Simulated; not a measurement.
# TiSi3O8: the cell at several levels of theory, part 3 of 3

The system is TiSi3O8 built on the rutile host prototype, a generated structure that needn't be the ground state.

Plane waves. Earlier steps stand in the parts before.

### Step 4. Relaxation with PBEsol

The cell of step 2 is the starting point.

File input.yaml:

```yaml
crystal:
  lattice:
    - [3.0929592093, -3.0417126786, 0.0]
    - [3.0929592093, 3.0417126786, 0.0]
    - [0.0, 0.0, 5.5427673367]
  atoms:
    - { symbol: Ti, position: [0.5, 0.5, 0.0] }
    - { symbol: Si, position: [0.0, 0.0, 0.7444511462] }
    - { symbol: O, position: [0.1813282153, 0.1813282153, 0.0] }
    - { symbol: O, position: [0.8186717847, 0.8186717847, 0.0] }
    - { symbol: O, position: [0.699945411, 0.300054589, 0.7326065748] }
    - { symbol: O, position: [0.300054589, 0.699945411, 0.7326065748] }
    - { symbol: Si, position: [0.5, 0.5, 0.5] }
    - { symbol: Si, position: [0.0, 0.0, 0.2555488538] }
    - { symbol: O, position: [0.1935194319, 0.1935194319, 0.5] }
    - { symbol: O, position: [0.8064805681, 0.8064805681, 0.5] }
    - { symbol: O, position: [0.699945411, 0.300054589, 0.2673934252] }
    - { symbol: O, position: [0.300054589, 0.699945411, 0.2673934252] }
kpoints:
  mp_grid: { grid: [6, 6, 4] }
hamiltonian:
  xc: pbesol
scf:
  occupations: { method: fermi_dirac, width: 0.02 }
relax:
  f_tol: 0.005
  cell: {}
```

What it wrote:

```text
Engine: dft, x86_64-unknown-linux-gnu
Pseudopotentials: kind: paw
Pseudopotential: Ti, paw, valence charge 12, recommended cutoff 420 eV (normal), Ti.paw
Pseudopotential: Si, paw, valence charge 4, recommended cutoff 420 eV (normal), Si.paw
Pseudopotential: O, paw, valence charge 6, recommended cutoff 420 eV (normal), O.paw
Functional definition: PBEsol
  exchange = pbesol_x
  correlation = pbesol_c
Crystal: 12 atoms, lattice volume = 104.292 Å³
Basis set: ecut = 420 eV, 2055 PW (Γ), exchange–correlation on 60×60×80 points (8 copies of the dense FFT grid, shifted against one another)
Bands: 48, of which v1, the nominal top of the filled ones, is band 36 counted from 1 (35 counted from 0)
Symmetry: 8 space group operations
Space group: Cmmm (ITA 65), of the structure as read, at distance tolerance 4.7e-5 Å
k-points: 39 of 144
Non-local potential: Ti, projectors of the file, l = 0: 3, l = 1: 2, l = 2: 3, l = 3: 1
Non-local potential: Si, projectors of the file, l = 0: 2, l = 1: 2, l = 2: 2
Non-local potential: O, projectors of the file, l = 0: 2, l = 1: 2, l = 2: 1
PAW form: soft (Blöchl's): semilocal exchange-correlation on the pseudo side does not see the compensation charge
PAW frozen core: Ti, regenerated for the run's functional, and the local potential with it (the file was generated under x = pbe(κ = 0.804, μ = 0.2195149727645171), c = pbe(β = 0.06672455060314922))
PAW frozen core: Si, regenerated for the run's functional, and the local potential with it (the file was generated under x = pbe(κ = 0.804, μ = 0.2195149727645171), c = pbe(β = 0.06672455060314922))
PAW frozen core: O, regenerated for the run's functional, and the local potential with it (the file was generated under x = pbe(κ = 0.804, μ = 0.2195149727645171), c = pbe(β = 0.06672455060314922))
PAW one-centre angular grid: Ti, 590 points (default); XC on 64 Gauss nodes
PAW one-centre angular grid: Si, 110 points (default); XC on 64 Gauss nodes
PAW one-centre angular grid: O, 110 points (default); XC on 64 Gauss nodes
Initial density: superposition of atomic densities (neutral atoms: chi_scale 0, normalization atom), corrected by the library's trained network
Initial wavefunctions: pseudopotential atomic-orbital guess
Functional: x = pbesol(κ = 0.804, μ = 0.12345679012345678), c = pbesol(β = 0.046)
SCF iter   1: F=—  HF=-8838.268633 eV  |F-HF|=—  |Δ(HF+E_count)|=         —  Δρ=1.57e-2  dr2=1.85e-1  ethr=1.77e-3  ⟨swp⟩=7.7  Hψ=8936  notcnv=0  defer=12
preconditioner: auto → Resta (q_TF=auto, 2.565 Å⁻¹)  ε∞=5.0  [insulator: Δε(μ)=1.571 eV  Ē_g=14.564 eV  σ=0.020 eV  W_gap=1.00  n_scr=28 (ndim 8)  ℏωp=29.1 eV  f_vac=0.000  D(μ)=0.00/eV (n_scr^D=0)  ε∞_Penn≈5.0]
SCF iter   2: F=—  HF=-8838.220838 eV  |F-HF|=—  |Δ(HF+E_count)|=   4.78e-2  Δρ=4.78e-3  dr2=2.09e-2  ethr=2.57e-4  ⟨swp⟩=2.4  Hψ=3182  notcnv=0  defer=215
SCF iter   3: F=—  HF=-8838.216880 eV  |F-HF|=—  |Δ(HF+E_count)|=   3.96e-3  Δρ=1.10e-3  dr2=1.07e-3  ethr=2.90e-5  ⟨swp⟩=2.0  Hψ=2848  notcnv=0  defer=215
SCF iter   4: F=—  HF=-8838.216891 eV  |F-HF|=—  |Δ(HF+E_count)|=   1.11e-5  Δρ=1.47e-4  dr2=1.78e-5  ethr=1.49e-6  ⟨swp⟩=2.6  Hψ=2909  notcnv=0  defer=215
SCF iter   5: F=—  HF=-8838.216572 eV  |F-HF|=—  |Δ(HF+E_count)|=   3.18e-4  Δρ=3.79e-5  dr2=1.44e-6  ethr=2.47e-8  ⟨swp⟩=2.0  Hψ=2875  notcnv=0  defer=215
SCF iter   6: F=-8838.216572 eV  HF=-8838.216572 eV  |F-HF|=5.18e-8  |Δ(HF+E_count)|=   6.45e-8  Δρ=1.18e-5  dr2=9.59e-8  ethr=1.39e-10  ⟨swp⟩=3.1  Hψ=7252  notcnv=0
SCF 1 converged in 6 iterations: F = -8838.216572 eV  dr2 = 9.59e-8
relax step   1: F+E_penalty+E_count = -8838.21657226 eV  Δ(F+E_penalty+E_count) = +0.000e0 eV  max|allowed force component| = 7.485e-2 eV/Å  Δτ_max = 0.0000 Å  P = -6.681 GPa  Ω = 104.292 Å³  (6 SCF iters, dr2 threshold 1.00e-7 eV, accepted)
Crystal: 12 atoms, lattice volume = 102.973 Å³
Basis set: ecut = 420 eV, 2019 PW (Γ), exchange–correlation on 60×60×80 points (8 copies of the dense FFT grid, shifted against one another)
Initial density: handed on by an earlier stage of this run
Initial wavefunctions: those handed on with the density
iter 1 solved again at ethr=1.04e-5 eV; its pass at ethr=3.10e-3 eV (dr2=7.48e-3 eV) is discarded
SCF iter   1: F=—  HF=-8838.267784 eV  |F-HF|=—  |Δ(HF+E_count)|=         —  Δρ=2.68e-3  dr2=6.91e-3  ethr=1.04e-5  ⟨swp⟩=3.4  Hψ=8055  notcnv=0
preconditioner: auto → Resta (q_TF=auto, 2.570 Å⁻¹)  ε∞=4.9  [insulator: Δε(μ)=1.739 eV  Ē_g=14.789 eV  σ=0.020 eV  W_gap=1.00  n_scr=28 (ndim 8)  ℏωp=29.3 eV  f_vac=0.000  D(μ)=0.00/eV (n_scr^D=0)  ε∞_Penn≈4.9]
SCF iter   2: F=—  HF=-8838.265990 eV  |F-HF|=—  |Δ(HF+E_count)|=   1.79e-3  Δρ=9.49e-4  dr2=1.22e-3  ethr=9.60e-6  ⟨swp⟩=2.0  Hψ=3120  notcnv=0
SCF iter   3: F=—  HF=-8838.265787 eV  |F-HF|=—  |Δ(HF+E_count)|=   2.03e-4  Δρ=3.06e-4  dr2=1.23e-4  ethr=1.69e-6  ⟨swp⟩=2.4  Hψ=2921  notcnv=0
SCF iter   4: F=—  HF=-8838.265484 eV  |F-HF|=—  |Δ(HF+E_count)|=   3.03e-4  Δρ=4.81e-5  dr2=2.35e-6  ethr=1.70e-7  ⟨swp⟩=2.4  Hψ=3076  notcnv=0
iter 5 did not close the SCF: its close was put off for the readings that it lacked (scf_convergence_deferred on its scf_iter line)
SCF iter   5: F=-8838.265485 eV  HF=-8838.265485 eV  |F-HF|=3.06e-9  |Δ(HF+E_count)|=   9.36e-7  Δρ=1.04e-5  dr2=8.52e-8  ethr=3.26e-9  ⟨swp⟩=2.0  Hψ=2804  notcnv=0
SCF iter   6: F=-8838.265485 eV  HF=-8838.265485 eV  |F-HF|=3.78e-9  |Δ(HF+E_count)|=   2.63e-8  Δρ=3.77e-6  dr2=9.40e-9  ethr=1.18e-10  ⟨swp⟩=1.1  Hψ=5150  notcnv=0
SCF 2 converged in 6 iterations: F = -8838.265485 eV  dr2 = 9.40e-9
relax step   2: F+E_penalty+E_count = -8838.26548523 eV  Δ(F+E_penalty+E_count) = -4.891e-2 eV  max|allowed force component| = 6.592e-2 eV/Å  Δτ_max = 0.0038 Å  P = -3.175 GPa  Ω = 102.973 Å³  energy of the carried Pulay correction = +8.370e-3 eV  (6 SCF iters, dr2 threshold 1.20e-6 eV, accepted)
Crystal: 12 atoms, lattice volume = 101.730 Å³
Basis set: ecut = 420 eV, 1999 PW (Γ), exchange–correlation on 60×60×80 points (8 copies of the dense FFT grid, shifted against one another)
iter 1 solved again at ethr=8.82e-6 eV; its pass at ethr=3.10e-3 eV (dr2=6.35e-3 eV) is discarded
SCF iter   1: F=—  HF=-8838.288407 eV  |F-HF|=—  |Δ(HF+E_count)|=         —  Δρ=2.74e-3  dr2=5.93e-3  ethr=8.82e-6  ⟨swp⟩=3.7  Hψ=8076  notcnv=0
preconditioner: auto → Resta (q_TF=auto, 2.576 Å⁻¹)  ε∞=4.9  [insulator: Δε(μ)=1.767 eV  Ē_g=14.936 eV  σ=0.020 eV  W_gap=1.00  n_scr=28 (ndim 8)  ℏωp=29.5 eV  f_vac=0.000  D(μ)=0.00/eV (n_scr^D=0)  ε∞_Penn≈4.9]
SCF iter   2: F=—  HF=-8838.286839 eV  |F-HF|=—  |Δ(HF+E_count)|=   1.57e-3  Δρ=9.54e-4  dr2=8.52e-4  ethr=8.24e-6  ⟨swp⟩=2.0  Hψ=3129  notcnv=0
SCF iter   3: F=—  HF=-8838.286416 eV  |F-HF|=—  |Δ(HF+E_count)|=   4.23e-4  Δρ=3.08e-4  dr2=8.67e-5  ethr=1.18e-6  ⟨swp⟩=2.1  Hψ=2729  notcnv=0
SCF iter   4: F=—  HF=-8838.286416 eV  |F-HF|=—  |Δ(HF+E_count)|=   7.76e-8  Δρ=4.19e-5  dr2=1.83e-6  ethr=1.20e-7  ⟨swp⟩=2.5  Hψ=3126  notcnv=0
iter 5 did not close the SCF: its close was put off for the readings that it lacked (scf_convergence_deferred on its scf_iter line)
SCF iter   5: F=-8838.286416 eV  HF=-8838.286416 eV  |F-HF|=1.72e-8  |Δ(HF+E_count)|=   6.24e-7  Δρ=1.12e-5  dr2=8.83e-8  ethr=2.55e-9  ⟨swp⟩=2.0  Hψ=2808  notcnv=0
SCF iter   6: F=-8838.286416 eV  HF=-8838.286416 eV  |F-HF|=2.09e-9  |Δ(HF+E_count)|=   4.81e-9  Δρ=3.36e-6  dr2=7.82e-9  ethr=1.23e-10  ⟨swp⟩=1.6  Hψ=5202  notcnv=0
SCF 3 converged in 6 iterations: F = -8838.286416 eV  dr2 = 7.82e-9
relax step   3: F+E_penalty+E_count = -8838.28641647 eV  Δ(F+E_penalty+E_count) = -2.093e-2 eV  max|allowed force component| = 4.839e-2 eV/Å  Δτ_max = 0.0037 Å  P = +0.154 GPa  Ω = 101.730 Å³  energy of the carried Pulay correction = +1.636e-2 eV  (6 SCF iters, dr2 threshold 1.20e-6 eV, accepted)
[... 12 lines left out ...]
relax step   4: F+E_penalty+E_count = -8838.28671604 eV  Δ(F+E_penalty+E_count) = -2.996e-4 eV  max|allowed force component| = 2.389e-2 eV/Å  Δτ_max = 0.0011 Å  P = +0.076 GPa  Ω = 101.727 Å³  energy of the carried Pulay correction = +1.638e-2 eV  (6 SCF iters, dr2 threshold 3.97e-7 eV, accepted)
[... 12 lines left out ...]
relax step   5: F+E_penalty+E_count = -8838.28685044 eV  Δ(F+E_penalty+E_count) = -1.344e-4 eV  max|allowed force component| = 1.427e-2 eV/Å  Δτ_max = 0.0016 Å  P = -0.007 GPa  Ω = 101.722 Å³  energy of the carried Pulay correction = +1.641e-2 eV  (6 SCF iters, dr2 threshold 1.65e-7 eV, accepted)
[... 12 lines left out ...]
relax step   6: F+E_penalty+E_count = -8838.28688639 eV  Δ(F+E_penalty+E_count) = -3.596e-5 eV  max|allowed force component| = 1.769e-3 eV/Å  Δτ_max = 0.0004 Å  P = -0.001 GPa  Ω = 101.719 Å³  energy of the carried Pulay correction = +1.643e-2 eV  (6 SCF iters, dr2 threshold 1.32e-8 eV, accepted)
[... 11 lines left out ...]
relax step   7: F+E_penalty+E_count = -8838.27260179 eV  Δ(F+E_penalty+E_count) = +1.428e-2 eV  max|allowed force component| = 1.958e-3 eV/Å  Δτ_max = 0.0000 Å  P = -0.268 GPa  Ω = 101.719 Å³  stress off target by 2.84e-1 GPa  SCF on the basis re-selected at this cell (its energy is not comparable with the rows above)  (6 SCF iters)
[... 13 lines left out ...]
relax step   8: F+E_penalty+E_count = -8838.27334247 eV  Δ(F+E_penalty+E_count) = -7.407e-4 eV  max|allowed force component| = 1.269e-3 eV/Å  Δτ_max = 0.0003 Å  P = +0.005 GPa  Ω = 101.618 Å³  energy of the carried Pulay correction = +6.578e-4 eV  (6 SCF iters, dr2 threshold 2.02e-7 eV, accepted)
iter 1 solved again at ethr=1.53e-7 eV; its pass at ethr=3.10e-3 eV (dr2=1.10e-4 eV) is discarded
SCF iter   1: F=—  HF=-8838.272984 eV  |F-HF|=—  |Δ(HF+E_count)|=         —  Δρ=9.77e-6  dr2=1.58e-8  ethr=1.53e-7  ⟨swp⟩=3.8  Hψ=14826  notcnv=0
eigensolver tolerance schedule: the retry pair's looser diagonalisation over-reported the residual by 6977.07 of it (diagonalisation noise at 0.52 of the residual, at the tolerance the schedule requests for it); recorded, not acted on — ethr = c·dr2/N_el stays at c = 1.0e-1
preconditioner: auto → Resta (q_TF=auto, 2.576 Å⁻¹)  ε∞=4.9  [insulator: Δε(μ)=1.746 eV  Ē_g=14.936 eV  σ=0.020 eV  W_gap=1.00  n_scr=28 (ndim 8)  ℏωp=29.5 eV  f_vac=0.000  D(μ)=0.00/eV (n_scr^D=0)  ε∞_Penn≈4.9]
SCF iter   2: F=—  HF=-8838.272824 eV  |F-HF|=—  |Δ(HF+E_count)|=   1.60e-4  Δρ=4.53e-6  dr2=2.87e-9  ethr=2.19e-11  ⟨swp⟩=3.1  Hψ=4415  notcnv=0
SCF iter   3: F=—  HF=-8838.272824 eV  |F-HF|=—  |Δ(HF+E_count)|=   3.91e-9  Δρ=1.28e-6  dr2=3.06e-10  ethr=3.99e-12  ⟨swp⟩=2.8  Hψ=3041  notcnv=0
iter 4 did not close the SCF: its close was put off for the readings that it lacked (scf_convergence_deferred on its scf_iter line)
SCF iter   4: F=-8838.272824 eV  HF=-8838.272824 eV  |F-HF|=3.64e-12  |Δ(HF+E_count)|=  3.37e-10  Δρ=1.68e-7  dr2=7.81e-12  ethr=1.00e-12  ⟨swp⟩=1.5  Hψ=2324  notcnv=0
iter 5 did not close the SCF: its close was put off for the readings that it lacked (scf_convergence_deferred on its scf_iter line)
SCF iter   5: F=-8838.272824 eV  HF=-8838.272824 eV  |F-HF|=1.82e-12  |Δ(HF+E_count)|=  1.09e-11  Δρ=3.38e-8  dr2=1.20e-12  ethr=1.00e-12  ⟨swp⟩=1.0  Hψ=1872  notcnv=0
iter 6 did not close the SCF: its close was put off for the readings that it lacked (scf_convergence_deferred on its scf_iter line)
SCF iter   6: F=-8838.272824 eV  HF=-8838.272824 eV  |F-HF|=0.00e0  |Δ(HF+E_count)|=    0.00e0  Δρ=9.33e-9  dr2=7.59e-14  ethr=1.00e-12  ⟨swp⟩=1.0  Hψ=1872  notcnv=0
iter 7 did not close the SCF: its close was put off for the readings that it lacked (scf_convergence_deferred on its scf_iter line)
SCF iter   7: F=-8838.272824 eV  HF=-8838.272824 eV  |F-HF|=0.00e0  |Δ(HF+E_count)|=    0.00e0  Δρ=3.54e-9  dr2=8.18e-15  ethr=1.00e-12  ⟨swp⟩=1.0  Hψ=1872  notcnv=0
SCF iter   8: F=-8838.272824 eV  HF=-8838.272824 eV  |F-HF|=1.82e-12  |Δ(HF+E_count)|=    0.00e0  Δρ=1.22e-9  dr2=7.76e-16  ethr=1.00e-12  ⟨swp⟩=1.5  Hψ=4447  notcnv=0
SCF 9 converged in 8 iterations: F = -8838.272824 eV  dr2 = 7.76e-16
relax step   9: F+E_penalty+E_count = -8838.27282389 eV  Δ(F+E_penalty+E_count) = +5.186e-4 eV  max|allowed force component| = 1.281e-3 eV/Å  Δτ_max = 0.0000 Å  P = -0.001 GPa  Ω = 101.618 Å³  stress off target by 4.69e-3 GPa  SCF on the basis re-selected at this cell (its energy is not comparable with the rows above)  (8 SCF iters)
basis re-selected at this cell: Δ(F+E_penalty+E_count) = +5.186e-4 eV, ΔP = -0.006 GPa vs the last step (what re-selecting the basis moved, of the pressure what is left beyond the Pulay correction that the steps carried, after the strain that the cell walked since its last selection, with what the two solves' SCF thresholds leave and, on support functions, any second-order correction that the steps lacked; it is no measure of the basis error at this ecutwfc). This SCF's stress stands 4.69e-3 GPa from its target on what of the cell is left free (relax.cell.stress_tol is 5.00e-2 GPa) and its largest allowed force component is 1.28e-3 eV/Å (relax.f_tol is 5.00e-3 eV/Å): within both
SCF converged after 8 iterations
Free energy (F): -8838.272824 eV
Harris-Foulkes:  -8838.272824 eV  (|F-HF|=1.82e-12)
Internal energy: -8838.272824 eV  (E = F + TS)
E sigma→0 (E₀):  -8838.272824 eV
Fermi energy:    10.914256 eV
--- Per-component energies (eV) ---
  E_band       = -98.690414
  E_kinetic    = 1837.255575
  E_local      = -3445.458180  (includes V_loc(G=0)·N_el)
  E_nonlocal   = 455.681157
  E_hartree    = 1272.075008
  E_xc         = -853.827269
  E_vxc        = -1024.630032  (∫ρ·V_xc dr)
  E_paw        = -3740.594032  (= ΣΔE_a)
  E_vpaw       = -465.709091  (= ΣTr[D̂ρ^β])
  E_aug_tail   = 0.020142  (compensation charges beyond the density's cutoff)
  E_ewald      = -4363.941594
  E_core_change = 0.516370  (= ΣΔE_core)
  E_smearing   = -0.000000  (= −TS)
  E_closure    = -0.000000  (closes the sum)
  Σ components = -8838.272824   (vs F -8838.272824, Δ=0.00e0)
--- Forces (eV/Å), atoms counted from 1 ---
  atom   1  Ti     0.00000000     0.00000000     0.00000000
  atom   2  Si     0.00000000     0.00000000    -0.00088825
  atom   3  O     -0.00128124     0.00000000     0.00000000
  atom   4  O      0.00128124     0.00000000     0.00000000
  atom   5  O     -0.00000000    -0.00065145     0.00038894
  atom   6  O      0.00000000     0.00065145     0.00038894
  atom   7  Si     0.00000000     0.00000000     0.00000000
  atom   8  Si     0.00000000     0.00000000     0.00088825
  atom   9  O     -0.00054693     0.00000000     0.00000000
  atom  10  O      0.00054693     0.00000000     0.00000000
  atom  11  O      0.00000000    -0.00065145    -0.00038894
  atom  12  O      0.00000000     0.00065145    -0.00038894
  max |Σ_I F_I| component: 1.73e-18 eV/Å
--- Stress (GPa, compression-positive) ---
        0.000085       0.000000       0.000000
        0.000000      -0.004686       0.000000
        0.000000       0.000000       0.001036
  P = ⅓ Tr σ = -0.0012 GPa (-0.012 kbar)
--- Band table (eV; the first three rows and the last of 39) ---
  k-point 0: bands = ["-46.8722", "-23.5055", "-23.3153", "-23.1634", "-11.3872", "-9.1820", "-8.6003", "-8.2608", "-8.0642", "-7.9731", "-7.9032", "-7.1679", "-0.3098", "1.0109", "3.1486", "3.4638", "3.6036", "4.0952", "4.1567", "4.4083", "4.4540", "4.9296", "4.9849", "5.1924", "5.6514", "6.2786", "7.0050", "7.0749", "7.1154", "7.1469", "7.7547", "7.8974", "8.4446", "9.2797", "9.3525", "10.0461", "11.7926", "13.0652", "13.0928", "15.0347", "15.2983", "16.0818", "17.7286", "18.6662", "18.6764", "20.2601", "20.6225", "21.5319"]
  k-point 1: bands = ["-46.8722", "-23.5068", "-23.3152", "-23.1634", "-11.1979", "-9.7314", "-8.4157", "-8.3714", "-8.0057", "-7.8005", "-7.7649", "-7.2489", "-0.3889", "1.2460", "3.0773", "3.6932", "4.0282", "4.1897", "4.2725", "4.3087", "4.4283", "4.6689", "4.7644", "5.1677", "5.6938", "5.9016", "6.4614", "6.6816", "6.9867", "7.7291", "8.0055", "8.2257", "8.2979", "9.1172", "9.1308", "9.8993", "12.0239", "13.0162", "13.0696", "15.1953", "15.7966", "15.8738", "18.2410", "18.6066", "19.3792", "20.4904", "20.8468", "20.9947"]
  k-point 2: bands = ["-46.8722", "-23.5082", "-23.3151", "-23.1634", "-10.8467", "-10.2980", "-8.5105", "-8.2666", "-7.9323", "-7.6879", "-7.6495", "-7.3446", "-0.4410", "1.4691", "3.4092", "3.5418", "3.9503", "4.2877", "4.3776", "4.3945", "4.4058", "4.9036", "4.9594", "5.0544", "5.2492", "5.6430", "5.8991", "6.6382", "6.9468", "7.3478", "8.3317", "8.5104", "8.6949", "8.8808", "9.0635", "9.5592", "12.2216", "12.9657", "13.0469", "15.2660", "15.5539", "16.5888", "18.1437", "19.7885", "20.3189", "20.3433", "20.4377", "20.7398"]
  k-point 38: bands = ["-46.8718", "-23.5057", "-23.3210", "-23.1712", "-9.7772", "-9.5424", "-9.1162", "-8.7631", "-8.5162", "-8.2157", "-7.9063", "-7.5455", "0.9648", "1.0518", "2.2229", "3.2264", "3.3656", "3.7617", "3.9774", "4.0711", "4.6618", "5.3338", "5.3606", "5.5568", "6.6623", "6.7123", "6.7885", "7.7684", "7.8253", "7.9349", "8.1235", "8.1915", "8.2059", "8.4963", "8.5833", "8.6627", "12.3985", "12.4946", "13.0286", "15.1873", "15.7216", "17.4065", "17.8055", "18.5422", "20.5559", "20.9572", "21.6999", "21.7828"]
--- Relaxed structure (7 steps of the walk, 7 accepted, 2 SCFs on fresh bases) ---
  F+E_penalty+E_count = -8838.27282389 eV   max|allowed force component| = 1.281e-3 eV/Å   (the final SCF, on the basis selected at the relaxed cell)
  cell:  # Å, volume = 101.6177 Å³
    - [3.0605409956360914, -3.012591168945523, 0.0]
    - [3.0605409956360914, 3.012591168945523, 0.0]
    - [0.0, 0.0, 5.510626024745539]
  atoms:
    - { symbol: Ti, position: [0.5, 0.5, 2.9544755027247653e-21] }
    - { symbol: Si, position: [-8.788077404892877e-21, -5.817705427417218e-21, 0.7445527786032928] }
    - { symbol: O, position: [0.18208361895128408, 0.18208361895128408, 2.9544755027247653e-21] }
    - { symbol: O, position: [0.8179163810487159, 0.8179163810487159, 2.9544755027247653e-21] }
    - { symbol: O, position: [0.7006940903762856, 0.2993059096237144, 0.7328269875720012] }
    - { symbol: O, position: [0.2993059096237144, 0.7006940903762856, 0.7328269875720012] }
    - { symbol: Si, position: [0.5, 0.5, 0.5] }
    - { symbol: Si, position: [-8.788077404892877e-21, -5.817705427417218e-21, 0.25544722139670706] }
    - { symbol: O, position: [0.19469819690251786, 0.19469819690251786, 0.5] }
    - { symbol: O, position: [0.8053018030974822, 0.8053018030974822, 0.5] }
    - { symbol: O, position: [0.7006940903762856, 0.2993059096237144, 0.26717301242799874] }
    - { symbol: O, position: [0.2993059096237144, 0.7006940903762856, 0.26717301242799874] }
```

Wall time 7.5 s (1 × NVIDIA H100 80GB HBM3 with 2 threads of AMD EPYC 7R13 (Zen 3), shared host); peak host memory 1.3 GiB.

The path of the relaxation:

```tsv
step	energy change (meV/atom)	largest force (eV/Å)	pressure (GPa)	volume (Å³/atom)
1	0.0	0.0748	-6.68	8.691
2	-4.1	0.0659	-3.18	8.581
3	-5.8	0.0484	0.15	8.477
4	-5.8	0.0239	0.08	8.477
5	-5.9	0.0143	-0.01	8.477
6	-5.9	0.0018	0.00	8.477
7	-4.7	0.0020	-0.27	8.477
8	-4.7	0.0013	0.00	8.468
9	-4.7	0.0013	0.00	8.468
```

Step 7 solves the same cell on a plane-wave basis chosen anew, so the energy can jump there without a move.

The table lists every geometry solved, with passes on a fresh basis, whose energies don't compare exactly with the rows above.

|  | before | after | change |
| --- | --- | --- | --- |
| a (Å) | 6.083 | 6.025 | -0.96 % |
| b (Å) | 6.186 | 6.121 | -1.05 % |
| c (Å) | 5.543 | 5.511 | -0.58 % |
| volume (Å³/atom) | 8.691 | 8.468 | -2.56 % |
| shortest distance (Å) | 1.773 | 1.763 | -0.53 % |
| space group | Cmmm | Cmmm | same |

### Step 5. The cells side by side

This closing draws on all 3 parts.

```
 level  a (Å)  b (Å)  c (Å)  volume (Å³/atom)  space group  SCF geometries
   PBE  6.083  6.186  5.543             8.691         Cmmm              11
r2SCAN  6.011  6.115  5.504             8.431         Cmmm               9
PBEsol  6.025  6.121  5.511             8.468         Cmmm               9
```

In words: From the start to the first minimum the volume moved by -18.3 %. r2SCAN gives the smallest cell and PBE the largest; they differ by 3.1 % in volume, a mean of 1.0 % in length.
